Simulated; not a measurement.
# KNi: the cost of one run

Computed with an electronic-structure code (DFT PBE, scalar-relativistic, plane waves, PAW, unless a step's input says otherwise).

## (1) The structure to begin with

It takes space group R-3m (No. 166, trigonal). The conventional cell has a = 4.106 Å, b = 4.106 Å, c = 10.209 Å, α = 90.00°, β = 90.00°, γ = 120.00°. K (site symmetry -3m) is surrounded by 6 Ni at 2.92 Å. Ni (site symmetry -3m) has 6 K at 2.92 Å as nearest neighbours.

As a file:

```cif
data_structure
_symmetry_space_group_name_H-M 'R-3m:H'
_symmetry_Int_Tables_number 166
_cell_length_a 4.1057
_cell_length_b 4.1057
_cell_length_c 10.2088
_cell_angle_alpha 90.000
_cell_angle_beta 90.000
_cell_angle_gamma 120.000
_cell_volume 149.03
loop_
_atom_site_label
_atom_site_type_symbol
_atom_site_symmetry_multiplicity
_atom_site_Wyckoff_symbol
_atom_site_fract_x
_atom_site_fract_y
_atom_site_fract_z
_atom_site_occupancy
K1 K 3 a 0.00000 0.00000 0.00000 1
Ni1 Ni 3 b 0.66667 0.33333 0.83333 1
```

(A quick probe on a coarse mesh, which set the mesh and smearing, is not shown.)

## (3) Rough relaxation on the coarse mesh

Input file input.yaml:

```yaml
crystal:
  lattice:
    - [2.0528661642, 1.1852228326, 3.4029455336]
    - [-2.0528661642, 1.1852228326, 3.4029455336]
    - [0.0, -2.3704456652, 3.4029455336]
  atoms:
    - { symbol: K, position: [0.0, 0.0, 0.0] }
    - { symbol: Ni, position: [0.5, 0.5, 0.5], spin: 0.96 }
basis:
  ecutwfc: 420
kpoints:
  mp_grid: { grid: [6, 6, 6] }
hamiltonian:
  xc: pbe
scf:
  occupations: { method: gaussian, width: 0.1 }
  lower_state_search: "off"
output:
  forces: true
  stress: true
  eigenvalues: true
  populations: true
magnetization:
  spin_polarized: true
relax:
  adjacent_minimum: "off"
  f_tol: 0.04
  max_steps: 70
  cell: { stress_tol: 0.4 }
```

The run is started by

```
> dft run input.yaml --threads 1 --pin off --max-ram 2560MiB --backend cpu --events-out ev --progress --plain --runs-dir out
```

What time and memory should one allow on 1 thread of Arm Neoverse V2, shared host?

About 46 s, with a peak of 0.39 GiB.
